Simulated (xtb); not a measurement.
# GFN1-xTB run of C3H7PSi (SMILES C[SiH](C)C#P)

Aim: an optimisation with harmonic vibrations of C3H7PSi. 

The results are computed with xtb 6.7.1.

6 further runs of the same task are left out: 6 set aside as unsound or not needed.

### Step 1. The structure to begin with

The species is C3H7PSi (12 atoms), meant as a singlet with charge 0. SMILES: `C[SiH](C)C#P`. The coordinates come from a GFN2-xTB relaxation. The run starts from this shape.

Bond lengths: C1–Si2 1.901 Å, Si2–C3 1.901 Å, Si2–C4 1.853 Å, C4–P5 1.561 Å, C1–H6 1.086 Å, C1–H7 1.086 Å, C1–H8 1.086 Å, Si2–H9 1.473 Å, C3–H10 1.086 Å, C3–H11 1.086 Å, C3–H12 1.086 Å. Some angles: C1–Si2–C3 110.5°, C1–Si2–C4 108.3°, C3–Si2–C4 108.2°, Si2–C4–P5 179.3°, C1–Si2–H9 110.7°, C3–Si2–H9 110.7°, C4–Si2–H9 108.3°, Si2–C1–H6 111.0°, Si2–C1–H7 111.2°, Si2–C1–H8 111.5°.

### Step 2. An optimisation with harmonic vibrations at GFN1-xTB

xcontrol reads:

```
$chrg 0
$spin 0
$end
```

geom.xyz reads:

```xyz
12

C     -1.59814    -0.45039    -0.28098
Si    -0.01853     0.21106     0.54467
C      1.50346    -0.75252    -0.06283
C      0.19094     1.98742     0.06186
P      0.37158     3.47889    -0.36321
H     -2.46992     0.11152     0.04013
H     -1.76617    -1.49310    -0.02721
H     -1.54196    -0.37906    -1.36357
H     -0.12896     0.14081     2.01181
H      1.61401    -0.68379    -1.14141
H      1.43019    -1.80511     0.19522
H      2.41350    -0.36572     0.38554
```

The run is started by

```console
$ xtb geom.xyz --input xcontrol --gfn1 --ohess vtight -P 1 | tee run.log
```

Output:

```text
* xtb version 6.7.1
   ID    Z sym.   atoms
    1    6 C      1, 3, 4
    2   14 Si     2
    3   15 P      5
    4    1 H      6-12

           -------------------------------------------------
          |                Calculation Setup                |
           -------------------------------------------------

          program call               : xtb geom.xyz --input xcontrol --gfn1 --ohess vtight -P 1
          coordinate file            : geom.xyz
          omp threads                :                     1

########################################################################
[WARNING] Please study the warnings concerning your input carefully
-1- prog_main_parseArguments: The use of '--gfn1' is discouraged, please use '--gfn 1' next time
########################################################################

           -------------------------------------------------
          |                 G F N 1 - x T B                 |
           -------------------------------------------------

      * Hamiltonian:
        H0-scaling (s, p, d)           1.850000    2.250000    2.000000
        zeta-weighting                 0.000000
      * Dispersion:
        s8                             2.400000
        a1                             0.630000
        a2                             5.000000
        s9                             0.000000
      * Repulsion:
        kExp                           1.500000
        rExp                           1.000000
      * Coulomb:
        alpha                          2.000000
        third order                    atomic
        anisotropic                    false
      * Halogen bond correction:
        rad-scale                      1.300000
        damping                        0.440000

          ...................................................
          :                      SETUP                      :
          :.................................................:
          :  # basis functions                  46          :
          :  # atomic orbitals                  44          :
          :  # shells                           26          :
          :  # electrons                        28          :
          :  # halogen bonds                     0          :
          :  max. iterations                   250          :
          :  Hamiltonian                  GFN1-xTB          :
          :  restarted?                      false          :
          :  GBSA solvation                  false          :
          :  PC potential                    false          :
          :  electronic temp.          300.0000000     K    :
          :  accuracy                    1.0000000          :
          :  -> integral cutoff          0.2500000E+02      :
          :  -> integral neglect         0.1000000E-07      :
          :  -> SCF convergence          0.1000000E-05 Eh   :
          :  -> wf. convergence          0.2000000E-04 e    :
          :  Broyden damping             0.4000000          :
          :  net charge                          0          :
          :  unpaired electrons                  0          :
          ...................................................

 iter      E             dE          RMSdq      gap      omega  full diag
   1    -14.2304176 -0.142304E+02  0.967E+00    4.67       0.0  T
   2    -13.7261968  0.504221E+00  0.901E+00    1.88       1.0  T
   3    -14.3749597 -0.648763E+00  0.614E+00    4.55       1.0  T
[... 7 lines of this table left out ...]
  11    -14.7315467 -0.132248E-09  0.118E-04    3.62     244.8  T

   *** convergence criteria satisfied after 11 iterations ***

         #    Occupation            Energy/Eh            Energy/eV
      -------------------------------------------------------------
         1        2.0000           -0.7432411             -20.2246
       ...           ...                  ...                  ...
         8        2.0000           -0.5046135             -13.7312
         9        2.0000           -0.5029302             -13.6854
        10        2.0000           -0.4520301             -12.3004
[... 8 lines of this table left out ...]
        19                         -0.1449649              -3.9447
       ...                                ...                  ...
        44                          1.3081332              35.5961
      -------------------------------------------------------------
                  HL-Gap            0.1329889 Eh            3.6188 eV
             Fermi-level           -0.3581552 Eh           -9.7459 eV

 SCC (total)                   0 d,  0 h,  0 min,  0.014 sec
 SCC setup                      ...        0 min,  0.000 sec (  0.683%)
 Dispersion                     ...        0 min,  0.000 sec (  0.339%)
 classical contributions        ...        0 min,  0.000 sec (  0.153%)
 integral evaluation            ...        0 min,  0.003 sec ( 24.668%)
 iterations                     ...        0 min,  0.004 sec ( 28.580%)
 molecular gradient             ...        0 min,  0.006 sec ( 44.043%)
 printout                       ...        0 min,  0.000 sec (  1.437%)

[... 3 lines left out ...]
         :: total energy             -14.526280132477 Eh    ::
[... 38 lines left out ...]
          :   energy convergence         0.1000000E-06 Eh   :
          :   grad. convergence          0.2000000E-03 Eh/α :
[... 26 lines left out ...]
 * total energy  :   -14.5262801 Eh     change       -0.1992131E-09 Eh
[... 16 lines left out ...]
 * total energy  :   -14.5273414 Eh     change       -0.1061221E-02 Eh
[... 18 lines left out ...]
 * total energy  :   -14.5274317 Eh     change       -0.9039146E-04 Eh
[... 18 lines left out ...]
 * total energy  :   -14.5274399 Eh     change       -0.8200280E-05 Eh
[... 17 lines left out ...]
 * total energy  :   -14.5274440 Eh     change       -0.4088632E-05 Eh
[... 17 lines left out ...]
 * total energy  :   -14.5274456 Eh     change       -0.1591466E-05 Eh
[... 16 lines left out ...]
 * total energy  :   -14.5274463 Eh     change       -0.6510817E-06 Eh
[... 15 lines left out ...]
 * total energy  :   -14.5274468 Eh     change       -0.4877417E-06 Eh
[... 16 lines left out ...]
 * total energy  :   -14.5274468 Eh     change       -0.6491223E-07 Eh
[... 4 lines left out ...]
   *** GEOMETRY OPTIMIZATION CONVERGED AFTER 9 ITERATIONS ***
[... 2 lines left out ...]
 total energy gain   :        -0.0011667 Eh       -0.7321 kcal/mol
[... 15 lines left out ...]
 final structure:
[... 37 lines left out ...]
          |                Final Singlepoint                |
[... 19 lines left out ...]
          :  -> SCF convergence          0.1000000E-05 Eh   :
          :  -> wf. convergence          0.2000000E-04 e    :
[... 10 lines left out ...]
   *** convergence criteria satisfied after 3 iterations ***
[... 28 lines left out ...]
         :: total energy             -14.527446829734 Eh    ::
[... 79 lines left out ...]
 dipole moment from electron density (au)
[... 28 lines left out ...]
 * 4 distinct bonds (by element types)

   Z      Z             #   av. dist./Å        max./Å        min./Å
   1 H    6 C           6     1.0962538     1.0966226     1.0958943
   1 H   14 Si          1     1.4542992     1.4542992     1.4542992
   6 C   14 Si          2     1.9059642     1.9059653     1.9059631
   6 C   15 P           1     1.5660734     1.5660734     1.5660734

           -------------------------------------------------
          |               Frequency Printout                |
           -------------------------------------------------
 projected vibrational frequencies (cm⁻¹)
eigval :       -0.00     0.00     0.00     0.00     0.00     0.00
eigval :       86.53   110.10   134.81   149.63   177.93   278.28
eigval :      287.07   495.76   567.96   644.37   657.94   659.47
eigval :      716.94   734.48   770.17   781.00  1332.81  1333.14
eigval :     1442.34  1443.07  1443.12  1446.06  1515.21  2187.10
eigval :     2960.18  2960.97  2989.07  2989.17  2993.99  2994.61
 reduced masses (amu)
   1: 24.85   2: 22.99   3: 16.09   4: 24.82   5: 15.51   6: 12.09   7: 15.63   8: 13.48
   9:  1.17  10:  3.51  11: 10.76  12: 13.96  13: 12.40  14: 23.27  15:  1.92  16:  4.65
  17:  3.83  18: 12.20  19: 16.29  20:  7.08  21:  5.86  22:  3.58  23:  2.92  24:  2.99
  25:  1.58  26:  1.58  27:  1.56  28:  1.57  29: 15.98  30:  1.83  31:  1.34  32:  1.34
  33:  1.95  34:  1.95  35:  1.95  36:  1.95
 IR intensities (km·mol⁻¹)
   1:  0.06   2:  0.01   3:  0.13   4:  0.05   5:  0.03   6:  0.24   7:  1.05   8:  1.75
   9:  0.00  10:  0.31  11:  0.65  12: 31.93  13: 32.04  14:  3.10  15: 16.98  16:102.25
  17: 25.97  18: 46.94  19:196.91  20:244.95  21:485.50  22:239.13  23: 28.88  24: 68.94
  25:  2.22  26:  0.25  27:  4.09  28:  6.64  29:122.39  30:234.37  31:  2.37  32:  4.25
  33:  1.07  34: 32.44  35: 11.58  36: 20.30
 Raman intensities (Ä⁴*amu⁻¹)
   1:  0.00   2:  0.00   3:  0.00   4:  0.00   5:  0.00   6:  0.00   7:  0.00   8:  0.00
   9:  0.00  10:  0.00  11:  0.00  12:  0.00  13:  0.00  14:  0.00  15:  0.00  16:  0.00
  17:  0.00  18:  0.00  19:  0.00  20:  0.00  21:  0.00  22:  0.00  23:  0.00  24:  0.00
  25:  0.00  26:  0.00  27:  0.00  28:  0.00  29:  0.00  30:  0.00  31:  0.00  32:  0.00
  33:  0.00  34:  0.00  35:  0.00  36:  0.00
 output can be read by thermo (or use thermo option).
 writing <g98.out> molden fake output.
 recommended (thermochemical) frequency scaling factor: 1.0
           -------------------------------------------------
          |             Thermodynamic Functions             |
           -------------------------------------------------

cs  symmetry found (for desy threshold:  0.10E+00) used in thermo

          ...................................................
          :                      SETUP                      :
          :.................................................:
          :  # frequencies                          30      :
          :  # imaginary freq.                       0      :
          :  linear?                             false      :
          :  only rotor calc.                    false      :
          :  symmetry                               cs      :
          :  rotational number                       1      :
          :  scaling factor                  1.0000000      :
          :  rotor cutoff                   50.0000000 cm⁻¹ :
          :  imag. cutoff                  -20.0000000 cm⁻¹ :
          :.................................................:

    mode    ω/cm⁻¹     T·S(HO)/kcal·mol⁻¹    T·S(FR)/kcal·mol⁻¹   T·S(vib)
   ------------------------------------------------------------------------
       1     86.53    -1.11419 ( 89.97%)    -0.89386 ( 10.03%)    -1.09209
       2    110.10    -0.97412 ( 95.92%)    -0.82255 (  4.08%)    -0.96794
       3    134.81    -0.85755 ( 98.14%)    -0.76259 (  1.86%)    -0.85579
       4    149.63    -0.79811 ( 98.77%)    -0.73170 (  1.23%)    -0.79729
       5    177.93    -0.70066 ( 99.38%)    -0.68041 (  0.62%)    -0.70053
       6    278.28    -0.46040 ( 99.90%)    -0.54795 (  0.10%)    -0.46049
       7    287.07    -0.44460 ( 99.91%)    -0.53874 (  0.09%)    -0.44468
   ------------------------------------------------------------------------

   temp. (K)  partition function   enthalpy   heat capacity  entropy
                                   cal/mol     cal/K/mol   cal/K/mol   J/K/mol
 298.15  VIB   136.                 3452.101     21.606     21.244
         ROT  0.272E+06              888.752      2.981     27.851
         INT  0.372E+08             4340.854     24.587     49.096
         TR   0.999E+27             1481.254      4.968     39.763
         TOT                        5822.1077    29.5547    88.8588   371.7854

       T/K    H(0)-H(T)+PV         H(T)/Eh          T*S/Eh         G(T)/Eh
   ------------------------------------------------------------------------
    298.15    0.927812E-02    0.942157E-01    0.422197E-01    0.519960E-01
   ------------------------------------------------------------------------

         :::::::::::::::::::::::::::::::::::::::::::::::::::::
         ::                  THERMODYNAMIC                  ::
         :::::::::::::::::::::::::::::::::::::::::::::::::::::
         :: total free energy         -14.475450854902 Eh   ::
         ::.................................................::
         :: total energy              -14.527446829734 Eh   ::
         :: zero point energy           0.084937559113 Eh   ::
         :: G(RRHO) w/o ZPVE           -0.032941584282 Eh   ::
         :: G(RRHO) contrib.            0.051995974832 Eh   ::
         :::::::::::::::::::::::::::::::::::::::::::::::::::::

optimized geometry written to: xtbopt.xyz

           -------------------------------------------------
          | TOTAL ENERGY              -14.527446829734 Eh   |
          | TOTAL ENTHALPY            -14.433231151377 Eh   |
          | TOTAL FREE ENERGY         -14.475450854902 Eh   |
          | GRADIENT NORM               0.000040808218 Eh/α |
          | HOMO-LUMO GAP               3.615413241146 eV   |
           -------------------------------------------------

------------------------------------------------------------------------
------------------------------------------------------------------------
 total:
 * wall-time:     0 d,  0 h,  0 min,  1.101 sec
 *  cpu-time:     0 d,  0 h,  0 min,  1.100 sec
 * ratio c/w:     1.000 speedup
 SCF:
 * wall-time:     0 d,  0 h,  0 min,  0.014 sec
 *  cpu-time:     0 d,  0 h,  0 min,  0.014 sec
 * ratio c/w:     1.000 speedup
 ANC optimizer:
 * wall-time:     0 d,  0 h,  0 min,  0.156 sec
 *  cpu-time:     0 d,  0 h,  0 min,  0.156 sec
 * ratio c/w:     1.000 speedup
 analytical hessian:
 * wall-time:     0 d,  0 h,  0 min,  0.917 sec
 *  cpu-time:     0 d,  0 h,  0 min,  0.917 sec
 * ratio c/w:     1.000 speedup
```

Standard error:

```text
normal termination of xtb
```

It also wrote xtbopt.xyz:

```text
12
 energy: -14.527446829734 gnorm: 0.000040804435 xtb: 6.7.1
C           -1.60360454518937       -0.44600920306508       -0.27440345695256
Si          -0.01321007100349        0.23944998657699        0.52151484740664
C            1.50805719684858       -0.75389989003810       -0.05442352599870
C            0.19475005463401        2.01385041435925        0.06504645065725
P            0.37161407497058        3.51980286451621       -0.32663184936174
H           -2.50436245528880        0.09599368459543        0.03519662219085
H           -1.78030574656098       -1.49726824058190       -0.01869709028209
H           -1.58598283727375       -0.40074213619433       -1.36994850728695
H           -0.12351330345878        0.15946272454137        1.96941711900785
H            1.65284418981614       -0.72051005788012       -1.14093297456370
H            1.43870038295688       -1.81595645590251        0.20819894958571
H            2.44501305967116       -0.39416369089231        0.38568341557997
```

Wall time 1.2 s (1 thread of Intel Xeon Platinum 8488C (Sapphire Rapids), shared host).

### Step 3. What came out

At GFN1-xTB:

```
                   quantity          value
    total energy at the end   -14.52745 Eh
              dipole moment         1.04 D
                HOMO energy      -11.61 eV
                LUMO energy       -7.99 eV
              HOMO–LUMO gap        3.62 eV
          dispersion energy  -12.57 kJ/mol
 lowest harmonic wavenumber        87 cm⁻¹
highest harmonic wavenumber      2995 cm⁻¹
          zero-point energy   223.0 kJ/mol
```

**Reading.** At the final geometry: Bond lengths: C1–Si2 1.906 Å, Si2–C3 1.906 Å, Si2–C4 1.844 Å, C4–P5 1.566 Å, C1–H6 1.096 Å, C1–H7 1.096 Å, C1–H8 1.097 Å, Si2–H9 1.454 Å, C3–H10 1.097 Å, C3–H11 1.096 Å, C3–H12 1.096 Å. Some angles: C1–Si2–C3 110.6°, C1–Si2–C4 109.7°, C3–Si2–C4 109.7°, Si2–C4–P5 179.8°, C1–Si2–H9 109.4°, C3–Si2–H9 109.4°, C4–Si2–H9 107.9°, Si2–C1–H6 113.0°, Si2–C1–H7 112.5°, Si2–C1–H8 112.9°. All 30 modes are real, so the shape is a minimum at this level.
